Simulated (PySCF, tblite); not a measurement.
# C2H2F2Se, a complex of two parts: NMR shifts, interaction energy, infrared bands, spin-spin couplings and core binding energies, part 2 of 4

tblite 0.8.0 and PySCF 2.14.0. Atoms count from 0, parts from 1.

## (5) Coupled-cluster interaction energy: CCSD(T) and MP2

The job: settings as JSON, then the geometry in Å.

```
{"job": {"kind": "intercc", "basis": "aug-cc-pVDZ", "basis_mid": "aug-cc-pVTZ", "basis_large": "aug-cc-pVQZ"}, "charge": 0, "multiplicity": 1, "parts": [{"atoms": "0-2", "charge": 0, "multiplicity": 1}, {"atoms": "3-6", "charge": 0, "multiplicity": 1}]}
F     -1.348489    -0.118401    -0.008280
Se     0.039811     0.985487    -0.226797
F      1.153710    -0.166202     0.510771
C      2.262709     2.223638    -1.015405
C      2.046622     2.708256     0.080045
H      2.517148     1.825346    -1.981286
H      1.918861     3.163737     1.045693
```

Level: CCSD(T)/aug-cc-pVDZ and MP2/aug-cc-pVTZ, aug-cc-pVQZ counterpoise interaction energy, frozen core, gas phase.

The log of the run:

```text
part 1, own basis, geometry of the cluster
final grid: 36288 points
cycle   1  E = -2598.7084173015  dE = -8.833e-01  |g| = 6.468e-01  |ddm| = 2.680e+00
cycle   2  E = -2598.7593524181  dE = -5.094e-02  |g| = 4.831e-01  |ddm| = 1.077e+00
cycle   3  E = -2598.7917444251  dE = -3.239e-02  |g| = 4.897e-02  |ddm| = 4.065e-01
cycle   4  E = -2598.7924430237  dE = -6.986e-04  |g| = 1.546e-02  |ddm| = 7.804e-02
cycle   5  E = -2598.7925423354  dE = -9.931e-05  |g| = 4.610e-03  |ddm| = 3.013e-02
cycle   6  E = -2598.7925546931  dE = -1.236e-05  |g| = 1.836e-03  |ddm| = 1.055e-02
cycle   7  E = -2598.7925571559  dE = -2.463e-06  |g| = 7.730e-04  |ddm| = 5.229e-03
cycle   8  E = -2598.7925574200  dE = -2.641e-07  |g| = 2.696e-04  |ddm| = 1.662e-03
cycle   9  E = -2598.7925574529  dE = -3.281e-08  |g| = 4.639e-05  |ddm| = 6.775e-04
cycle  10  E = -2598.7925574542  dE = -1.331e-09  |g| = 1.170e-05  |ddm| = 1.377e-04
cycle  11  E = -2598.7925574543  dE = -7.503e-11  |g| = 3.540e-06  |ddm| = 2.970e-05
converged SCF energy = -2598.7925574543

part 2, own basis, geometry of the cluster
final grid: 33160 points
cycle   1  E = -76.8250110640  dE =  1.279e-01  |g| = 2.439e-01  |ddm| = 4.010e+00
cycle   2  E = -76.8459185124  dE = -2.091e-02  |g| = 5.634e-02  |ddm| = 9.683e-01
cycle   3  E = -76.8473202299  dE = -1.402e-03  |g| = 1.009e-02  |ddm| = 1.747e-01
cycle   4  E = -76.8473623865  dE = -4.216e-05  |g| = 1.856e-03  |ddm| = 3.894e-02
cycle   5  E = -76.8473633955  dE = -1.009e-06  |g| = 3.638e-04  |ddm| = 5.443e-03
cycle   6  E = -76.8473634752  dE = -7.966e-08  |g| = 9.871e-05  |ddm| = 1.476e-03
cycle   7  E = -76.8473634810  dE = -5.802e-09  |g| = 1.303e-05  |ddm| = 4.982e-04
cycle   8  E = -76.8473634811  dE = -1.031e-10  |g| = 7.235e-06  |ddm| = 6.448e-05
converged SCF energy = -76.8473634811

part 1, own basis, relaxed alone
final grid: 36288 points
cycle   1  E = -2598.7174296498  dE = -8.345e-01  |g| = 6.316e-01  |ddm| = 2.703e+00
cycle   2  E = -2598.7670247805  dE = -4.960e-02  |g| = 4.546e-01  |ddm| = 1.033e+00
cycle   3  E = -2598.7953914420  dE = -2.837e-02  |g| = 4.903e-02  |ddm| = 3.844e-01
cycle   4  E = -2598.7960504925  dE = -6.591e-04  |g| = 1.472e-02  |ddm| = 7.661e-02
cycle   5  E = -2598.7961392910  dE = -8.880e-05  |g| = 4.262e-03  |ddm| = 2.880e-02
cycle   6  E = -2598.7961496475  dE = -1.036e-05  |g| = 1.615e-03  |ddm| = 9.690e-03
cycle   7  E = -2598.7961517446  dE = -2.097e-06  |g| = 4.624e-04  |ddm| = 4.988e-03
cycle   8  E = -2598.7961519003  dE = -1.557e-07  |g| = 7.924e-05  |ddm| = 1.526e-03
cycle   9  E = -2598.7961519049  dE = -4.565e-09  |g| = 1.827e-05  |ddm| = 2.699e-04
cycle  10  E = -2598.7961519051  dE = -1.801e-10  |g| = 5.056e-06  |ddm| = 4.879e-05
converged SCF energy = -2598.7961519051

part 2, own basis, relaxed alone
final grid: 33160 points
cycle   1  E = -76.8268118122  dE =  1.479e-01  |g| = 2.455e-01  |ddm| = 4.048e+00
cycle   2  E = -76.8476692725  dE = -2.086e-02  |g| = 5.633e-02  |ddm| = 1.012e+00
cycle   3  E = -76.8490555768  dE = -1.386e-03  |g| = 1.077e-02  |ddm| = 1.754e-01
cycle   4  E = -76.8491004118  dE = -4.483e-05  |g| = 2.197e-03  |ddm| = 4.057e-02
cycle   5  E = -76.8491017684  dE = -1.357e-06  |g| = 3.566e-04  |ddm| = 6.235e-03
cycle   6  E = -76.8491018487  dE = -8.030e-08  |g| = 9.601e-05  |ddm| = 1.642e-03
cycle   7  E = -76.8491018542  dE = -5.488e-09  |g| = 1.123e-05  |ddm| = 5.141e-04
cycle   8  E = -76.8491018543  dE = -9.308e-11  |g| = 3.721e-06  |ddm| = 6.795e-05
converged SCF energy = -76.8491018543

cluster
final grid: 8032 points
cycle   1  E = -2675.6330602373  dE = -2.392e-02  |g| = 6.146e-02  |ddm| = 1.180e+00
cycle   2  E = -2675.6363955720  dE = -3.335e-03  |g| = 2.631e-02  |ddm| = 2.419e-01
cycle   3  E = -2675.6371998006  dE = -8.042e-04  |g| = 1.070e-02  |ddm| = 1.163e-01
cycle   4  E = -2675.6372923414  dE = -9.254e-05  |g| = 4.331e-03  |ddm| = 4.047e-02
cycle   5  E = -2675.6373032677  dE = -1.093e-05  |g| = 1.643e-03  |ddm| = 1.393e-02
cycle   6  E = -2675.6373047091  dE = -1.441e-06  |g| = 3.615e-04  |ddm| = 5.139e-03
cycle   7  E = -2675.6373048182  dE = -1.091e-07  |g| = 1.305e-04  |ddm| = 1.408e-03
cycle   8  E = -2675.6373048294  dE = -1.123e-08  |g| = 4.384e-05  |ddm| = 4.305e-04
cycle   9  E = -2675.6373048306  dE = -1.127e-09  |g| = 1.652e-05  |ddm| = 1.259e-04
cycle  10  E = -2675.6373048307  dE = -1.214e-10  |g| = 7.958e-06  |ddm| = 3.704e-05
converged SCF energy = -2675.6373048307

part 1 in the basis of the cluster
final grid: 8032 points
cycle   1  E = -2598.7930141643  dE = -4.560e-04  |g| = 3.819e-03  |ddm| = 9.179e-01
cycle   2  E = -2598.7930189153  dE = -4.751e-06  |g| = 5.083e-04  |ddm| = 1.046e-01
cycle   3  E = -2598.7930190212  dE = -1.060e-07  |g| = 1.119e-04  |ddm| = 1.601e-02
cycle   4  E = -2598.7930190233  dE = -2.094e-09  |g| = 3.213e-05  |ddm| = 1.028e-03
cycle   5  E = -2598.7930190236  dE = -2.892e-10  |g| = 1.292e-05  |ddm| = 2.986e-04
converged SCF energy = -2598.7930190236

part 2 in the basis of the cluster
final grid: 8032 points
cycle   1  E = -76.8474554481  dE = -9.108e-05  |g| = 1.932e-03  |ddm| = 4.034e-01
cycle   2  E = -76.8474565978  dE = -1.150e-06  |g| = 2.450e-04  |ddm| = 3.771e-02
cycle   3  E = -76.8474566237  dE = -2.594e-08  |g| = 2.220e-05  |ddm| = 4.994e-03
cycle   4  E = -76.8474566240  dE = -2.510e-10  |g| = 7.487e-06  |ddm| = 2.299e-04
converged SCF energy = -76.8474566240

Interaction energy (kcal/mol)
  counterpoise       -5.513
  uncorrected        -7.745
  dispersion part     0.000
  deformation         1.637
  binding            -3.876

Decomposition of the uncorrected value (kcal/mol)
  electrostatic     -26.795
  Pauli              46.112
  orbital           -17.674
  dispersion          0.000
  correlation        -9.388

Charge of each part in the cluster: -0.058 0.058
part 1, own basis, geometry of the cluster
final grid: 36288 points
cycle   1  E = -2598.7254019315  dE = -8.924e-01  |g| = 6.694e-01  |ddm| = 6.559e+00
cycle   2  E = -2598.7770939014  dE = -5.169e-02  |g| = 5.067e-01  |ddm| = 1.695e+00
cycle   3  E = -2598.8109945882  dE = -3.390e-02  |g| = 4.907e-02  |ddm| = 7.404e-01
cycle   4  E = -2598.8117066307  dE = -7.120e-04  |g| = 1.622e-02  |ddm| = 9.577e-02
cycle   5  E = -2598.8118057555  dE = -9.912e-05  |g| = 5.253e-03  |ddm| = 5.074e-02
cycle   6  E = -2598.8118184085  dE = -1.265e-05  |g| = 1.966e-03  |ddm| = 1.267e-02
cycle   7  E = -2598.8118211792  dE = -2.771e-06  |g| = 7.331e-04  |ddm| = 5.979e-03
cycle   8  E = -2598.8118214778  dE = -2.986e-07  |g| = 2.984e-04  |ddm| = 2.063e-03
cycle   9  E = -2598.8118215101  dE = -3.232e-08  |g| = 6.338e-05  |ddm| = 8.049e-04
cycle  10  E = -2598.8118215122  dE = -2.038e-09  |g| = 1.582e-05  |ddm| = 1.923e-04
cycle  11  E = -2598.8118215123  dE = -1.210e-10  |g| = 4.054e-06  |ddm| = 4.667e-05
converged SCF energy = -2598.8118215123

part 2, own basis, geometry of the cluster
final grid: 33160 points
cycle   1  E = -76.8292407057  dE =  1.266e-01  |g| = 2.485e-01  |ddm| = 4.224e+00
cycle   2  E = -76.8502555132  dE = -2.101e-02  |g| = 5.714e-02  |ddm| = 6.785e-01
cycle   3  E = -76.8516670841  dE = -1.412e-03  |g| = 1.100e-02  |ddm| = 2.197e-01
cycle   4  E = -76.8517143034  dE = -4.722e-05  |g| = 2.042e-03  |ddm| = 4.132e-02
cycle   5  E = -76.8517155016  dE = -1.198e-06  |g| = 3.788e-04  |ddm| = 4.691e-03
cycle   6  E = -76.8517155877  dE = -8.616e-08  |g| = 1.057e-04  |ddm| = 1.228e-03
cycle   7  E = -76.8517155942  dE = -6.435e-09  |g| = 1.404e-05  |ddm| = 5.790e-04
cycle   8  E = -76.8517155943  dE = -1.263e-10  |g| = 7.149e-06  |ddm| = 9.148e-05
converged SCF energy = -76.8517155943

part 1, own basis, relaxed alone
final grid: 36288 points
cycle   1  E = -2598.7346330108  dE = -8.438e-01  |g| = 6.546e-01  |ddm| = 6.601e+00
cycle   2  E = -2598.7850301958  dE = -5.040e-02  |g| = 4.784e-01  |ddm| = 1.652e+00
cycle   3  E = -2598.8148251596  dE = -2.979e-02  |g| = 4.904e-02  |ddm| = 7.176e-01
cycle   4  E = -2598.8154957910  dE = -6.706e-04  |g| = 1.540e-02  |ddm| = 9.222e-02
cycle   5  E = -2598.8155846595  dE = -8.887e-05  |g| = 4.876e-03  |ddm| = 4.866e-02
cycle   6  E = -2598.8155952368  dE = -1.058e-05  |g| = 1.780e-03  |ddm| = 1.172e-02
cycle   7  E = -2598.8155975561  dE = -2.319e-06  |g| = 5.576e-04  |ddm| = 5.662e-03
cycle   8  E = -2598.8155977824  dE = -2.263e-07  |g| = 1.072e-04  |ddm| = 2.111e-03
cycle   9  E = -2598.8155977906  dE = -8.204e-09  |g| = 2.345e-05  |ddm| = 4.403e-04
cycle  10  E = -2598.8155977909  dE = -3.265e-10  |g| = 5.803e-06  |ddm| = 7.696e-05
converged SCF energy = -2598.8155977909

part 2, own basis, relaxed alone
final grid: 33160 points
cycle   1  E = -76.8310623496  dE =  1.465e-01  |g| = 2.503e-01  |ddm| = 4.314e+00
cycle   2  E = -76.8520351086  dE = -2.097e-02  |g| = 5.717e-02  |ddm| = 6.865e-01
cycle   3  E = -76.8534321376  dE = -1.397e-03  |g| = 1.175e-02  |ddm| = 2.204e-01
cycle   4  E = -76.8534826741  dE = -5.054e-05  |g| = 2.340e-03  |ddm| = 4.404e-02
cycle   5  E = -76.8534842077  dE = -1.534e-06  |g| = 3.705e-04  |ddm| = 5.291e-03
cycle   6  E = -76.8534842931  dE = -8.542e-08  |g| = 1.030e-04  |ddm| = 1.265e-03
cycle   7  E = -76.8534842992  dE = -6.078e-09  |g| = 1.243e-05  |ddm| = 6.060e-04
cycle   8  E = -76.8534842993  dE = -1.137e-10  |g| = 3.629e-06  |ddm| = 1.009e-04
converged SCF energy = -76.8534842993

cluster
final grid: 8032 points
cycle   1  E = -2675.6563402374  dE = -2.340e-02  |g| = 6.156e-02  |ddm| = 1.712e+00
cycle   2  E = -2675.6596589135  dE = -3.319e-03  |g| = 2.672e-02  |ddm| = 2.307e-01
cycle   3  E = -2675.6604516627  dE = -7.927e-04  |g| = 1.110e-02  |ddm| = 1.111e-01
cycle   4  E = -2675.6605560838  dE = -1.044e-04  |g| = 4.351e-03  |ddm| = 4.338e-02
cycle   5  E = -2675.6605668940  dE = -1.081e-05  |g| = 1.749e-03  |ddm| = 1.484e-02
cycle   6  E = -2675.6605684095  dE = -1.516e-06  |g| = 3.991e-04  |ddm| = 5.837e-03
cycle   7  E = -2675.6605685272  dE = -1.177e-07  |g| = 1.613e-04  |ddm| = 1.600e-03
cycle   8  E = -2675.6605685432  dE = -1.595e-08  |g| = 4.937e-05  |ddm| = 5.284e-04
cycle   9  E = -2675.6605685447  dE = -1.544e-09  |g| = 1.482e-05  |ddm| = 1.741e-04
cycle  10  E = -2675.6605685449  dE = -1.301e-10  |g| = 7.370e-06  |ddm| = 4.441e-05
converged SCF energy = -2675.6605685449

part 1 in the basis of the cluster
final grid: 8032 points
cycle   1  E = -2598.8119496186  dE = -1.269e-04  |g| = 1.949e-03  |ddm| = 1.517e+00
cycle   2  E = -2598.8119508415  dE = -1.223e-06  |g| = 2.282e-04  |ddm| = 1.496e-01
cycle   3  E = -2598.8119508614  dE = -1.994e-08  |g| = 3.979e-05  |ddm| = 1.794e-02
cycle   4  E = -2598.8119508616  dE = -2.283e-10  |g| = 1.210e-05  |ddm| = 5.304e-04
converged SCF energy = -2598.8119508616

part 2 in the basis of the cluster
final grid: 8032 points
cycle   1  E = -76.8517342031  dE = -1.761e-05  |g| = 7.515e-04  |ddm| = 5.396e-01
cycle   2  E = -76.8517343878  dE = -1.847e-07  |g| = 8.305e-05  |ddm| = 4.545e-02
cycle   3  E = -76.8517343914  dE = -3.620e-09  |g| = 7.907e-06  |ddm| = 5.234e-03
cycle   4  E = -76.8517343914  dE = -3.084e-11  |g| = 4.906e-06  |ddm| = 2.311e-04
converged SCF energy = -76.8517343914

Interaction energy (kcal/mol)
  counterpoise       -6.295
  uncorrected        -7.824
  dispersion part     0.000
  deformation         1.897
  binding            -4.398

Decomposition of the uncorrected value (kcal/mol)
  electrostatic     -26.752
  Pauli              45.956
  orbital           -17.340
  dispersion          0.000
  correlation        -9.688

Charge of each part in the cluster: -0.058 0.058
part 1 in the basis of the cluster: E(HF) = -2598.664225590  E2 = -0.564569445  E(CCSD corr) = -0.573887128  (T) = -0.017956279
part 2 in the basis of the cluster: E(HF) = -76.826973808  E2 = -0.266720489  E(CCSD corr) = -0.282433697  (T) = -0.012804694
cluster: E(HF) = -2675.487265627  E2 = -0.839932119  E(CCSD corr) = -0.860792298  (T) = -0.032286982

Counterpoise interaction energy (kcal/mol)
  hf_small                   2.469
  mp2_small                 -2.955
  ccsd_small                -0.337
  ccsdt_small               -1.295
  hf_large                   1.956
  mp2_large                 -6.295
  hf_middle                  1.990
  mp2_middle                -5.513
  scs_mp2_large             -3.801
  mp2_limit                 -6.841
  ccsdt_less_mp2             1.660
  ccsdt_limit_estimate      -5.182
  bsse_mp2_large             1.529
```

Wall time 7.8 min (1 thread of AMD EPYC 9R45, shared host); peak memory 2.7 GiB.

Contacts at this geometry (a selection, picked against the atoms' radii; other short pairs can be missing):

```
   atoms  distance (Å)  kind (by distance and angle)  angle (°)
Se1···C4          2.66  inside the van der Waals sum          –
```

```
                 method  interaction energy (kcal/mol)  from CCSD(T), limit estimate (kcal/mol)
         HF/aug-cc-pVDZ                           2.47                                    +7.65
        MP2/aug-cc-pVDZ                          -2.95                                    +2.23
       CCSD/aug-cc-pVDZ                          -0.34                                    +4.84
    CCSD(T)/aug-cc-pVDZ                          -1.29                                    +3.89
         HF/aug-cc-pVQZ                           1.96                                    +7.14
        MP2/aug-cc-pVQZ                          -6.29                                    -1.11
    SCS-MP2/aug-cc-pVQZ                          -3.80                                    +1.38
      MP2, extrapolated                          -6.84                                    -1.66
CCSD(T), limit estimate                          -5.18                                        0
```

These energies keep the parts at their geometry in the cluster; deforming them to it costs 1.90 kcal/mol (MP2).

## (6) Interaction energy: wB97M-D3(BJ)/def2-TZVPD

The job: settings as JSON, then the geometry in Å.

```
{"job": {"kind": "inter", "xc": "wB97M-D3(BJ)", "basis": "def2-TZVPD", "pairs": false}, "charge": 0, "multiplicity": 1, "parts": [{"atoms": "0-2", "charge": 0, "multiplicity": 1}, {"atoms": "3-6", "charge": 0, "multiplicity": 1}]}
F     -1.348489    -0.118401    -0.008280
Se     0.039811     0.985487    -0.226797
F      1.153710    -0.166202     0.510771
C      2.262709     2.223638    -1.015405
C      2.046622     2.708256     0.080045
H      2.517148     1.825346    -1.981286
H      1.918861     3.163737     1.045693
```

With the program's defaults for keys left out, this is: wB97M-D3(BJ)/def2-TZVPD interaction energy, counterpoise and uncorrected, gas phase.

The log of the run:

```text
part 1, own basis, geometry of the cluster
coarse grid: 17936 points
cycle   1  E = -2601.2359168048  dE = -7.652e-01  |g| = 7.715e-01  |ddm| = 1.578e+00
cycle   2  E = -2601.1861956937  dE =  4.972e-02  |g| = 1.032e+00  |ddm| = 8.591e-01
cycle   3  E = -2601.3333328895  dE = -1.471e-01  |g| = 7.121e-02  |ddm| = 4.357e-01
cycle   4  E = -2601.3339895668  dE = -6.567e-04  |g| = 2.093e-02  |ddm| = 4.770e-02
cycle   5  E = -2601.3340621403  dE = -7.257e-05  |g| = 5.907e-03  |ddm| = 1.354e-02
cycle   6  E = -2601.3340694477  dE = -7.307e-06  |g| = 3.004e-03  |ddm| = 5.034e-03
final grid: 36288 points
cycle   7  E = -2601.3340455532  dE =  2.388e-08  |g| = 3.964e-03  |ddm| = 3.146e-03
cycle   8  E = -2601.3340437634  dE =  1.790e-06  |g| = 5.423e-03  |ddm| = 3.570e-03
cycle   9  E = -2601.3340478764  dE = -4.113e-06  |g| = 1.192e-04  |ddm| = 2.040e-03
cycle  10  E = -2601.3340478897  dE = -1.325e-08  |g| = 9.122e-05  |ddm| = 2.440e-04
cycle  11  E = -2601.3340478919  dE = -2.236e-09  |g| = 2.486e-05  |ddm| = 8.208e-05
cycle  12  E = -2601.3340478920  dE = -1.364e-10  |g| = 6.479e-06  |ddm| = 1.961e-05
converged SCF energy = -2601.3340478920

part 2, own basis, geometry of the cluster
coarse grid: 15304 points
cycle   1  E = -77.3666514409  dE =  7.586e-02  |g| = 2.237e-01  |ddm| = 3.211e+00
cycle   2  E = -77.3780274769  dE = -1.138e-02  |g| = 1.046e-01  |ddm| = 7.083e-01
cycle   3  E = -77.3806576198  dE = -2.630e-03  |g| = 1.661e-02  |ddm| = 1.292e-01
cycle   4  E = -77.3807420048  dE = -8.439e-05  |g| = 2.295e-03  |ddm| = 2.361e-01
cycle   5  E = -77.3807444014  dE = -2.397e-06  |g| = 2.383e-04  |ddm| = 1.517e-02
final grid: 33160 points
cycle   6  E = -77.3807640899  dE = -5.111e-08  |g| = 7.839e-05  |ddm| = 7.019e-03
cycle   7  E = -77.3807640938  dE = -3.955e-09  |g| = 3.567e-05  |ddm| = 2.006e-03
cycle   8  E = -77.3807640941  dE = -3.117e-10  |g| = 3.361e-05  |ddm| = 4.277e-04
cycle   9  E = -77.3807640944  dE = -3.007e-10  |g| = 4.002e-06  |ddm| = 2.286e-04
converged SCF energy = -77.3807640944

part 1, own basis, relaxed alone
coarse grid: 17936 points
cycle   1  E = -2601.2438995954  dE = -7.262e-01  |g| = 7.555e-01  |ddm| = 1.592e+00
cycle   2  E = -2601.2059920834  dE =  3.791e-02  |g| = 9.776e-01  |ddm| = 8.206e-01
cycle   3  E = -2601.3353347477  dE = -1.293e-01  |g| = 7.011e-02  |ddm| = 4.115e-01
cycle   4  E = -2601.3359875313  dE = -6.528e-04  |g| = 1.930e-02  |ddm| = 4.616e-02
cycle   5  E = -2601.3360522107  dE = -6.468e-05  |g| = 4.709e-03  |ddm| = 1.280e-02
cycle   6  E = -2601.3360581488  dE = -5.938e-06  |g| = 7.760e-04  |ddm| = 4.469e-03
final grid: 36288 points
cycle   7  E = -2601.3360007541  dE = -7.080e-07  |g| = 4.342e-04  |ddm| = 1.904e-03
cycle   8  E = -2601.3360008252  dE = -7.112e-08  |g| = 3.997e-04  |ddm| = 5.479e-04
cycle   9  E = -2601.3360008510  dE = -2.585e-08  |g| = 1.037e-04  |ddm| = 2.114e-04
cycle  10  E = -2601.3360008582  dE = -7.143e-09  |g| = 3.377e-05  |ddm| = 1.680e-04
cycle  11  E = -2601.3360008587  dE = -5.020e-10  |g| = 6.539e-06  |ddm| = 4.898e-05
converged SCF energy = -2601.3360008587

part 2, own basis, relaxed alone
coarse grid: 15304 points
cycle   1  E = -77.3670543118  dE =  9.289e-02  |g| = 2.304e-01  |ddm| = 4.128e+00
cycle   2  E = -77.3787794423  dE = -1.173e-02  |g| = 1.098e-01  |ddm| = 9.644e-01
cycle   3  E = -77.3816660553  dE = -2.887e-03  |g| = 1.648e-02  |ddm| = 1.637e-01
cycle   4  E = -77.3817491665  dE = -8.311e-05  |g| = 2.266e-03  |ddm| = 3.066e-01
cycle   5  E = -77.3817515043  dE = -2.338e-06  |g| = 2.364e-04  |ddm| = 1.962e-02
final grid: 33160 points
cycle   6  E = -77.3817666289  dE = -4.910e-08  |g| = 7.724e-05  |ddm| = 1.575e-02
cycle   7  E = -77.3817666328  dE = -3.856e-09  |g| = 2.838e-05  |ddm| = 3.091e-03
cycle   8  E = -77.3817666331  dE = -3.117e-10  |g| = 2.585e-05  |ddm| = 5.911e-04
converged SCF energy = -77.3817666331

cluster
final grid: 69448 points
cycle   1  E = -2678.7160069885  dE = -2.565e-02  |g| = 6.285e-02  |ddm| = 2.169e+00
cycle   2  E = -2678.7196218192  dE = -3.615e-03  |g| = 2.800e-02  |ddm| = 6.277e-01
cycle   3  E = -2678.7202642634  dE = -6.424e-04  |g| = 1.977e-02  |ddm| = 1.362e-01
cycle   4  E = -2678.7204633821  dE = -1.991e-04  |g| = 9.135e-03  |ddm| = 7.556e-02
cycle   5  E = -2678.7204959019  dE = -3.252e-05  |g| = 1.733e-03  |ddm| = 2.801e-02
cycle   6  E = -2678.7204981213  dE = -2.219e-06  |g| = 7.152e-04  |ddm| = 7.102e-03
cycle   7  E = -2678.7204983132  dE = -1.919e-07  |g| = 3.342e-04  |ddm| = 1.785e-03
cycle   8  E = -2678.7204983388  dE = -2.563e-08  |g| = 1.037e-04  |ddm| = 8.426e-04
cycle   9  E = -2678.7204983421  dE = -3.282e-09  |g| = 2.840e-05  |ddm| = 5.301e-04
cycle  10  E = -2678.7204983424  dE = -3.220e-10  |g| = 7.549e-06  |ddm| = 1.010e-04
converged SCF energy = -2678.7204983424

part 1 in the basis of the cluster
final grid: 69448 points
cycle   1  E = -2601.3342969292  dE = -2.528e-04  |g| = 2.224e-03  |ddm| = 2.222e+00
cycle   2  E = -2601.3342986671  dE = -1.738e-06  |g| = 4.651e-04  |ddm| = 3.732e-01
cycle   3  E = -2601.3342987088  dE = -4.169e-08  |g| = 2.905e-04  |ddm| = 4.752e-02
cycle   4  E = -2601.3342987148  dE = -6.006e-09  |g| = 4.267e-05  |ddm| = 5.918e-03
cycle   5  E = -2601.3342987151  dE = -2.665e-10  |g| = 2.640e-05  |ddm| = 5.202e-04
converged SCF energy = -2601.3342987151

part 2 in the basis of the cluster
final grid: 69448 points
cycle   1  E = -77.3808793148  dE = -1.161e-04  |g| = 2.329e-03  |ddm| = 3.943e-01
cycle   2  E = -77.3808852096  dE = -5.895e-06  |g| = 5.682e-04  |ddm| = 4.948e-02
cycle   3  E = -77.3808856233  dE = -4.137e-07  |g| = 1.533e-04  |ddm| = 1.228e-02
cycle   4  E = -77.3808856304  dE = -7.066e-09  |g| = 2.245e-05  |ddm| = 1.455e-03
cycle   5  E = -77.3808856308  dE = -3.949e-10  |g| = 8.993e-06  |ddm| = 6.238e-04
converged SCF energy = -77.3808856308

Interaction energy (kcal/mol)
  counterpoise       -5.203
  uncorrected        -5.439
  dispersion part    -1.868
  deformation         1.851
  binding            -3.352

Decomposition of the uncorrected value (kcal/mol)
  electrostatic     -24.856
  Pauli              40.197
  orbital           -18.912
  dispersion         -1.868

Charge of each part in the cluster: -0.060 0.060
```

It took 28 s on 1 thread of AMD EPYC 9R45, shared host; peak memory 0.95 GiB.

Contacts at this geometry (a selection, picked against the atoms' radii; other short pairs can be missing):

```
   atoms  distance (Å)  kind (by distance and angle)  angle (°)
Se1···C4          2.66  inside the van der Waals sum          –
```

The decomposition goes in steps from the parts' own densities: electrostatics between them unchanged, then the rise on making their orbitals orthogonal (called Pauli here; it holds the exchange-correlation between the parts too, so it can be small or negative at long range), then orbital relaxation, then the dispersion term. Charges of the parts share the cluster's density out in proportion to the parts' own densities.

The SCF energies in the log hold no dispersion term; the tabulated energies do.

The parts:

```
part  SMILES  deformation (kcal/mol)  HOMO alone (eV)  charge in the cluster (e)
   1  F[Se]F                    1.22            -9.69                     -0.060
   2     C#C                    0.63           -10.79                      0.060
```

(Continued in part 3 of 4.)
